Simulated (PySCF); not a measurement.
# Solver options tried on Rn

The same problem is solved with other solver options, one edit a run.

Method: each script names its method and basis; program: PySCF 2.14.0.

7 further runs of the same task are left out: 2 for a known fault of the program, 5 that didn't finish.

### Step 1. The atom

Rn: 1 atom, charge 0, spin multiplicity 1.

### Step 2. Base script

Input file input.py:

```python
from pyscf import gto, scf

mol = gto.M(
    atom='Rn 0 0 0',
    basis='crenbl',
    ecp={'Rn': 'crenbl'},
    charge=0,
    spin=0,
    verbose=4,
)
mf = scf.RHF(mol)
mf.kernel()
mf.dip_moment()
print('orbital energies (hartree):', mf.mo_energy[..., max(0, mol.nelec[1]-3):mol.nelec[0]+3].round(4))
```

Run with:

```
$ python input.py
```

Its log is not repeated here.

In short: E(SCF) = -108.681777 Eh, 7 cycles.

### Step 3. Convergence threshold 1e-13 hartree

Run 1 changes convergence threshold: default → 1e-13 hartree.

Changes to input.py since step 2:

```diff
@@ -11,2 +11,3 @@
 mf = scf.RHF(mol)
+mf.conv_tol = 1e-13
 mf.kernel()
```

Run with:

```
$ python input.py
```

The log of the run, cut to the lines that bear on the results:

```text
[lines on the frontier levels of each cycle are left out]
PySCF version 2.14.0

[INPUT] verbose = 4
[INPUT] num. atoms = 1
[INPUT] num. electrons = 18
[INPUT] charge = 0
[INPUT] spin (= nelec alpha-beta = 2S) = 0
[INPUT] symmetry False subgroup None
[INPUT] Mole.unit = angstrom
[INPUT] Symbol           X                Y                Z      unit          X                Y                Z       unit  Magmom
[INPUT]  1 Rn     0.000000000000   0.000000000000   0.000000000000 AA    0.000000000000   0.000000000000   0.000000000000 Bohr   0.0

nuclear repulsion = 0
number of shells = 10
number of NR pGTOs = 32
number of NR cGTOs = 32
basis = crenbl
ecp = {'Rn': 'crenbl'}

******** <class 'pyscf.scf.hf.RHF'> ********
method = RHF
initial guess = minao
damping factor = 0
level_shift factor = 0
DIIS = <class 'pyscf.scf.diis.CDIIS'>
diis_start_cycle = 1
diis_space = 8
diis_damp = 0
SCF conv_tol = 1e-13
SCF conv_tol_grad = None
SCF max_cycles = 50
direct_scf = True
direct_scf_tol = 1e-13
Set gradient conv threshold to 3.16228e-07
Initial guess from minao.
init E= -99.3519408112111
cycle= 1 E= -108.223173414862  delta_E= -8.87  |g|= 1.72  |ddm|= 5.67
cycle= 2 E= -108.637137049478  delta_E= -0.414  |g|= 0.621  |ddm|= 5.09
cycle= 3 E= -108.681753826421  delta_E= -0.0446  |g|= 0.0137  |ddm|= 0.918
cycle= 4 E= -108.681777092023  delta_E= -2.33e-05  |g|= 0.00104  |ddm|= 0.0229
cycle= 5 E= -108.681777263215  delta_E= -1.71e-07  |g|= 0.000119  |ddm|= 0.00143
cycle= 6 E= -108.681777266618  delta_E= -3.4e-09  |g|= 7.79e-06  |ddm|= 0.000479
cycle= 7 E= -108.681777266629  delta_E= -1.08e-11  |g|= 1.93e-07  |ddm|= 1.88e-05
cycle= 8 E= -108.681777266629  delta_E= -9.95e-14  |g|= 1.53e-08  |ddm|= 2.34e-06
Extra cycle  E= -108.681777266629  delta_E=    0  |g|= 3.28e-09  |ddm|= 1.32e-07
converged SCF energy = -108.681777266629
Dipole moment(X, Y, Z, Debye): -0.00000,  0.00000,  0.00000
orbital energies (hartree): [-0.4271 -0.4271 -0.4271  0.2923  0.2923  0.2923]
```

Wall time 1 s (1 thread, shared host).

This run: E(SCF) = -108.681777 Eh (no change), 8 cycles.

### Step 4. Second-order solver on

Run 2 changes second-order solver: off → on.

Changes to input.py since step 2:

```diff
@@ -11,2 +11,3 @@
 mf = scf.RHF(mol)
+mf = mf.newton()
 mf.kernel()
```

Run with:

```
$ python input.py
```

The log of the run:

```text
PySCF version 2.14.0

[INPUT] verbose = 4
[INPUT] num. atoms = 1
[INPUT] num. electrons = 18
[INPUT] charge = 0
[INPUT] spin (= nelec alpha-beta = 2S) = 0
[INPUT] symmetry False subgroup None
[INPUT] Mole.unit = angstrom
[INPUT] Symbol           X                Y                Z      unit          X                Y                Z       unit  Magmom
[INPUT]  1 Rn     0.000000000000   0.000000000000   0.000000000000 AA    0.000000000000   0.000000000000   0.000000000000 Bohr   0.0

nuclear repulsion = 0
number of shells = 10
number of NR pGTOs = 32
number of NR cGTOs = 32
basis = crenbl
ecp = {'Rn': 'crenbl'}

******** <class 'pyscf.soscf.newton_ah.SecondOrderRHF'> ********
method = SecondOrderRHF
initial guess = minao
damping factor = 0
level_shift factor = 0
DIIS = <class 'pyscf.scf.diis.CDIIS'>
diis_start_cycle = 1
diis_space = 8
diis_damp = 0
SCF conv_tol = 1e-09
SCF conv_tol_grad = None
SCF max_cycles = 50
direct_scf = True
direct_scf_tol = 1e-13
******** <class 'pyscf.scf.hf.RHF'> Newton solver flags ********
SCF tol = 1e-09
conv_tol_grad = None
max. SCF cycles = 50
direct_scf = True
direct_scf_tol = 1e-13
max_cycle_inner = 12
max_stepsize = 0.05
ah_start_tol = 1e+09
ah_level_shift = 0
ah_conv_tol = 1e-12
ah_lindep = 1e-14
ah_start_cycle = 1
ah_max_cycle = 40
ah_grad_trust_region = 2.5
kf_interval = 4
kf_trust_region = 5
canonicalization = True
Set conv_tol_grad to 3.16228e-05
Initial guess from minao.
Initial guess E= -108.223173414862  |g|= 1.72047
macro= 0  E= -108.681185844646  delta_E= -0.458012  |g|= 0.226448  3 KF 9 JK
macro= 1  E= -108.681777266626  delta_E= -0.000591422  |g|= 0.00249155  2 KF 7 JK
macro= 2  E= -108.681777266627  delta_E= -3.55271e-13  |g|= 2.77463e-06  1 KF 2 JK
Canonicalize SCF orbitals
macro X = 3  E=-108.681777266627  |g|= 2.77463e-06  total 7 KF 22 JK
converged SCF energy = -108.681777266627
Dipole moment(X, Y, Z, Debye): -0.00000,  0.00000, -0.00000
orbital energies (hartree): [-0.4271 -0.4271 -0.4271  0.2923  0.2923  0.2923]
```

It took 1.2 s on 1 thread, shared host.

Outcome: E(SCF) = -108.681777 Eh (no change), 3 macro-iterations.

### Step 5. Convergence threshold 1e-07 hartree

Run 3 changes convergence threshold: default → 1e-07 hartree.

Changes to input.py since step 2:

```diff
@@ -11,2 +11,3 @@
 mf = scf.RHF(mol)
+mf.conv_tol = 1e-07
 mf.kernel()
```

Run with:

```
$ python input.py
```

The log of the run, cut to the lines that bear on the results:

```text
[lines on the frontier levels of each cycle are left out]
PySCF version 2.14.0

[INPUT] verbose = 4
[INPUT] num. atoms = 1
[INPUT] num. electrons = 18
[INPUT] charge = 0
[INPUT] spin (= nelec alpha-beta = 2S) = 0
[INPUT] symmetry False subgroup None
[INPUT] Mole.unit = angstrom
[INPUT] Symbol           X                Y                Z      unit          X                Y                Z       unit  Magmom
[INPUT]  1 Rn     0.000000000000   0.000000000000   0.000000000000 AA    0.000000000000   0.000000000000   0.000000000000 Bohr   0.0

nuclear repulsion = 0
number of shells = 10
number of NR pGTOs = 32
number of NR cGTOs = 32
basis = crenbl
ecp = {'Rn': 'crenbl'}

******** <class 'pyscf.scf.hf.RHF'> ********
method = RHF
initial guess = minao
damping factor = 0
level_shift factor = 0
DIIS = <class 'pyscf.scf.diis.CDIIS'>
diis_start_cycle = 1
diis_space = 8
diis_damp = 0
SCF conv_tol = 1e-07
SCF conv_tol_grad = None
SCF max_cycles = 50
direct_scf = True
direct_scf_tol = 1e-13
Set gradient conv threshold to 0.000316228
Initial guess from minao.
init E= -99.3519408112111
cycle= 1 E= -108.223173414862  delta_E= -8.87  |g|= 1.72  |ddm|= 5.67
cycle= 2 E= -108.637137049478  delta_E= -0.414  |g|= 0.621  |ddm|= 5.09
cycle= 3 E= -108.681753826421  delta_E= -0.0446  |g|= 0.0137  |ddm|= 0.918
cycle= 4 E= -108.681777092023  delta_E= -2.33e-05  |g|= 0.00104  |ddm|= 0.0229
cycle= 5 E= -108.681777263215  delta_E= -1.71e-07  |g|= 0.000119  |ddm|= 0.00143
cycle= 6 E= -108.681777266618  delta_E= -3.4e-09  |g|= 7.79e-06  |ddm|= 0.000479
Extra cycle  E= -108.681777266628  delta_E= -1.03e-11  |g|= 1.96e-06  |ddm|= 1.33e-05
converged SCF energy = -108.681777266628
Dipole moment(X, Y, Z, Debye): -0.00000, -0.00000, -0.00000
orbital energies (hartree): [-0.4271 -0.4271 -0.4271  0.2923  0.2923  0.2923]
```

It took 0.98 s on 1 thread, shared host.

Result: E(SCF) = -108.681777 Eh (no change), 6 cycles.

### Step 6. Damping 0.95

Run 4 changes damping: none → 0.95.

Changes to input.py since step 2:

```diff
@@ -11,2 +11,4 @@
 mf = scf.RHF(mol)
+mf.damp = 0.95
+mf.diis_start_cycle = 8
 mf.kernel()
```

Run with:

```
$ python input.py
```

The log of the run, cut to the lines that bear on the results:

```text
[lines on the frontier levels of each cycle are left out]
PySCF version 2.14.0

[INPUT] verbose = 4
[INPUT] num. atoms = 1
[INPUT] num. electrons = 18
[INPUT] charge = 0
[INPUT] spin (= nelec alpha-beta = 2S) = 0
[INPUT] symmetry False subgroup None
[INPUT] Mole.unit = angstrom
[INPUT] Symbol           X                Y                Z      unit          X                Y                Z       unit  Magmom
[INPUT]  1 Rn     0.000000000000   0.000000000000   0.000000000000 AA    0.000000000000   0.000000000000   0.000000000000 Bohr   0.0

nuclear repulsion = 0
number of shells = 10
number of NR pGTOs = 32
number of NR cGTOs = 32
basis = crenbl
ecp = {'Rn': 'crenbl'}

******** <class 'pyscf.scf.hf.RHF'> ********
method = RHF
initial guess = minao
damping factor = 0.95
level_shift factor = 0
DIIS = <class 'pyscf.scf.diis.CDIIS'>
diis_start_cycle = 8
diis_space = 8
diis_damp = 0
SCF conv_tol = 1e-09
SCF conv_tol_grad = None
SCF max_cycles = 50
direct_scf = True
direct_scf_tol = 1e-13
Set gradient conv threshold to 3.16228e-05
Initial guess from minao.
init E= -99.3519408112111
cycle= 1 E= -108.223173414862  delta_E= -8.87  |g|= 1.72  |ddm|= 5.67
cycle= 2 E= -108.271676886494  delta_E= -0.0485  |g|= 1.62  |ddm|= 0.231
cycle= 3 E= -108.315443677429  delta_E= -0.0438  |g|= 1.52  |ddm|= 0.221
cycle= 4 E= -108.35488297967  delta_E= -0.0394  |g|= 1.43  |ddm|= 0.211
cycle= 5 E= -108.390374025557  delta_E= -0.0355  |g|= 1.34  |ddm|= 0.201
cycle= 6 E= -108.422268279253  delta_E= -0.0319  |g|= 1.26  |ddm|= 0.191
cycle= 7 E= -108.450891259317  delta_E= -0.0286  |g|= 1.19  |ddm|= 0.182
cycle= 8 E= -108.659836075516  delta_E= -0.209  |g|= 0.437  |ddm|= 3.62
cycle= 9 E= -108.679466096038  delta_E= -0.0196  |g|= 0.141  |ddm|= 0.884
cycle= 10 E= -108.681777054633  delta_E= -0.00231  |g|= 0.000918  |ddm|= 0.225
cycle= 11 E= -108.681777265122  delta_E= -2.1e-07  |g|= 9.43e-05  |ddm|= 0.00188
cycle= 12 E= -108.681777266622  delta_E= -1.5e-09  |g|= 8.69e-06  |ddm|= 0.000141
cycle= 13 E= -108.681777266629  delta_E= -7.49e-12  |g|= 1.18e-07  |ddm|= 1.06e-05
Extra cycle  E= -108.681777266629  delta_E= -1.42e-14  |g|= 1.12e-08  |ddm|= 4.9e-07
converged SCF energy = -108.681777266629
Dipole moment(X, Y, Z, Debye): -0.00000,  0.00000,  0.00000
orbital energies (hartree): [-0.4271 -0.4271 -0.4271  0.2923  0.2923  0.2923]
```

Run time: 1 s. Hardware: 1 thread, shared host.

Outcome: E(SCF) = -108.681777 Eh (no change), 13 cycles.

The script also starts DIIS later, which adds to the count of cycles.

### Step 7. Level shift 0.3 hartree

Run 5 changes level shift: none → 0.3 hartree.

Changes to input.py since step 2:

```diff
@@ -11,2 +11,3 @@
 mf = scf.RHF(mol)
+mf.level_shift = 0.3
 mf.kernel()
```

Run with:

```
$ python input.py
```

The log of the run, cut to the lines that bear on the results:

```text
[lines on the frontier levels of each cycle are left out]
PySCF version 2.14.0

[INPUT] verbose = 4
[INPUT] num. atoms = 1
[INPUT] num. electrons = 18
[INPUT] charge = 0
[INPUT] spin (= nelec alpha-beta = 2S) = 0
[INPUT] symmetry False subgroup None
[INPUT] Mole.unit = angstrom
[INPUT] Symbol           X                Y                Z      unit          X                Y                Z       unit  Magmom
[INPUT]  1 Rn     0.000000000000   0.000000000000   0.000000000000 AA    0.000000000000   0.000000000000   0.000000000000 Bohr   0.0

nuclear repulsion = 0
number of shells = 10
number of NR pGTOs = 32
number of NR cGTOs = 32
basis = crenbl
ecp = {'Rn': 'crenbl'}

******** <class 'pyscf.scf.hf.RHF'> ********
method = RHF
initial guess = minao
damping factor = 0
level_shift factor = 0.3
DIIS = <class 'pyscf.scf.diis.CDIIS'>
diis_start_cycle = 1
diis_space = 8
diis_damp = 0
SCF conv_tol = 1e-09
SCF conv_tol_grad = None
SCF max_cycles = 50
direct_scf = True
direct_scf_tol = 1e-13
Set gradient conv threshold to 3.16228e-05
Initial guess from minao.
init E= -99.3519408112111
cycle= 1 E= -108.381007627706  delta_E= -9.03  |g|= 1.39  |ddm|= 6.08
cycle= 2 E= -108.673544796412  delta_E= -0.293  |g|= 0.32  |ddm|= 3.44
cycle= 3 E= -108.681595638565  delta_E= -0.00805  |g|= 0.0403  |ddm|= 0.127
cycle= 4 E= -108.681772665061  delta_E= -0.000177  |g|= 0.00383  |ddm|= 0.0549
cycle= 5 E= -108.681776955984  delta_E= -4.29e-06  |g|= 0.000883  |ddm|= 0.0161
cycle= 6 E= -108.681777252167  delta_E= -2.96e-07  |g|= 0.000165  |ddm|= 0.00569
cycle= 7 E= -108.681777265836  delta_E= -1.37e-08  |g|= 3.95e-05  |ddm|= 0.00116
cycle= 8 E= -108.681777266587  delta_E= -7.51e-10  |g|= 9.16e-06  |ddm|= 0.000254
Extra cycle  E= -108.681777266627  delta_E= -4.03e-11  |g|= 3.26e-06  |ddm|= 3.74e-05
converged SCF energy = -108.681777266627
Dipole moment(X, Y, Z, Debye): -0.00000,  0.00000,  0.00000
orbital energies (hartree): [-0.4271 -0.4271 -0.4271  0.2923  0.2923  0.2923]
```

Run time: 1 s. Hardware: 1 thread, shared host.

Result: E(SCF) = -108.681777 Eh (no change), 8 cycles.

### Step 8. Level shift 1 hartree

Run 6 changes level shift: none → 1 hartree.

Changes to input.py since step 2:

```diff
@@ -11,2 +11,3 @@
 mf = scf.RHF(mol)
+mf.level_shift = 1.0
 mf.kernel()
```

Run with:

```
$ python input.py
```

The log of the run, cut to the lines that bear on the results:

```text
[lines on the frontier levels of each cycle are left out]
PySCF version 2.14.0

[INPUT] verbose = 4
[INPUT] num. atoms = 1
[INPUT] num. electrons = 18
[INPUT] charge = 0
[INPUT] spin (= nelec alpha-beta = 2S) = 0
[INPUT] symmetry False subgroup None
[INPUT] Mole.unit = angstrom
[INPUT] Symbol           X                Y                Z      unit          X                Y                Z       unit  Magmom
[INPUT]  1 Rn     0.000000000000   0.000000000000   0.000000000000 AA    0.000000000000   0.000000000000   0.000000000000 Bohr   0.0

nuclear repulsion = 0
number of shells = 10
number of NR pGTOs = 32
number of NR cGTOs = 32
basis = crenbl
ecp = {'Rn': 'crenbl'}

******** <class 'pyscf.scf.hf.RHF'> ********
method = RHF
initial guess = minao
damping factor = 0
level_shift factor = 1.0
DIIS = <class 'pyscf.scf.diis.CDIIS'>
diis_start_cycle = 1
diis_space = 8
diis_damp = 0
SCF conv_tol = 1e-09
SCF conv_tol_grad = None
SCF max_cycles = 50
direct_scf = True
direct_scf_tol = 1e-13
Set gradient conv threshold to 3.16228e-05
Initial guess from minao.
init E= -99.3519408112111
cycle= 1 E= -108.515447541039  delta_E= -9.16  |g|= 1.16  |ddm|= 6.75
cycle= 2 E= -108.671818768534  delta_E= -0.156  |g|= 0.261  |ddm|= 1.83
cycle= 3 E= -108.680388238571  delta_E= -0.00857  |g|= 0.0664  |ddm|= 0.331
cycle= 4 E= -108.681499286398  delta_E= -0.00111  |g|= 0.0242  |ddm|= 0.102
cycle= 5 E= -108.68170183781  delta_E= -0.000203  |g|= 0.0122  |ddm|= 0.0315
cycle= 6 E= -108.681757141647  delta_E= -5.53e-05  |g|= 0.0064  |ddm|= 0.0164
cycle= 7 E= -108.681771982524  delta_E= -1.48e-05  |g|= 0.00332  |ddm|= 0.00867
cycle= 8 E= -108.681775874198  delta_E= -3.89e-06  |g|= 0.00172  |ddm|= 0.00442
cycle= 9 E= -108.681776900609  delta_E= -1.03e-06  |g|= 0.000886  |ddm|= 0.00222
cycle= 10 E= -108.68177717033  delta_E= -2.7e-07  |g|= 0.000456  |ddm|= 0.00111
cycle= 11 E= -108.681777241324  delta_E= -7.1e-08  |g|= 0.000234  |ddm|= 0.000566
cycle= 12 E= -108.681777259983  delta_E= -1.87e-08  |g|= 0.00012  |ddm|= 0.000289
cycle= 13 E= -108.681777264884  delta_E= -4.9e-09  |g|= 6.16e-05  |ddm|= 0.000148
cycle= 14 E= -108.681777266171  delta_E= -1.29e-09  |g|= 3.16e-05  |ddm|= 7.56e-05
cycle= 15 E= -108.681777266509  delta_E= -3.38e-10  |g|= 1.62e-05  |ddm|= 3.87e-05
Extra cycle  E= -108.681777266623  delta_E= -1.14e-10  |g|= 6.51e-06  |ddm|= 4.58e-05
converged SCF energy = -108.681777266623
Dipole moment(X, Y, Z, Debye): -0.00000, -0.00000, -0.00000
orbital energies (hartree): [-0.4271 -0.4271 -0.4271  0.2923  0.2923  0.2923]
```

Wall time 1.5 s (1 thread, shared host).

This run: E(SCF) = -108.681777 Eh (no change), 15 cycles.

### Step 9. Comparison

| run | E(SCF) (hartree) | from base (eV) | cycles | gap (eV) |
| --- | --- | --- | --- | --- |
| base | -108.681777 | 0 | 7 | 19.58 |
| convergence threshold 1e-13 hartree | -108.681777 | 0.0000 | 8 | 19.58 |
| second-order solver on | -108.681777 | 0.0000 | 3 macro | 19.58 |
| convergence threshold 1e-07 hartree | -108.681777 | 0.0000 | 6 | 19.58 |
| damping 0.95 | -108.681777 | 0.0000 | 13 | 19.58 |
| level shift 0.3 hartree | -108.681777 | 0.0000 | 8 | 19.58 |
| level shift 1 hartree | -108.681777 | 0.0000 | 15 | 19.58 |

Wall time on 1 thread, shared host, start-up included: base 1 s; convergence threshold 1e-13 hartree 1 s; second-order solver on 1.2 s; convergence threshold 1e-07 hartree 0.98 s; damping 0.95 1 s; level shift 0.3 hartree 1 s; level shift 1 hartree 1.5 s.

Distance from each run's final energy (log10 hartree) by cycle:

| run | cycle 1 | cycle 2 | cycle 3 | cycle 5 | cycle 8 | cycle 12 |
| --- | --- | --- | --- | --- | --- | --- |
| base | -0.3 | -1.4 | -4.6 | -8.5 | done | done |
| convergence threshold 1e-13 hartree | -0.3 | -1.4 | -4.6 | -8.5 | < -11 | done |
| second-order solver on | -3.2 | < -11 | < -11 | done | done | done |
| convergence threshold 1e-07 hartree | -0.3 | -1.4 | -4.6 | -8.5 | done | done |
| damping 0.95 | -0.3 | -0.4 | -0.4 | -0.5 | -1.7 | < -11 |
| level shift 0.3 hartree | -0.5 | -2.1 | -3.7 | -6.5 | -10.4 | done |
| level shift 1 hartree | -0.8 | -2.0 | -2.9 | -4.1 | -5.9 | -8.2 |

What this shows: No change of the SCF energy comes from convergence threshold 1e-13 hartree or second-order solver on or convergence threshold 1e-07 hartree or damping 0.95 or level shift 0.3 hartree or level shift 1 hartree. The base needs 7 cycles and the run with level shift 1 hartree needs 15.
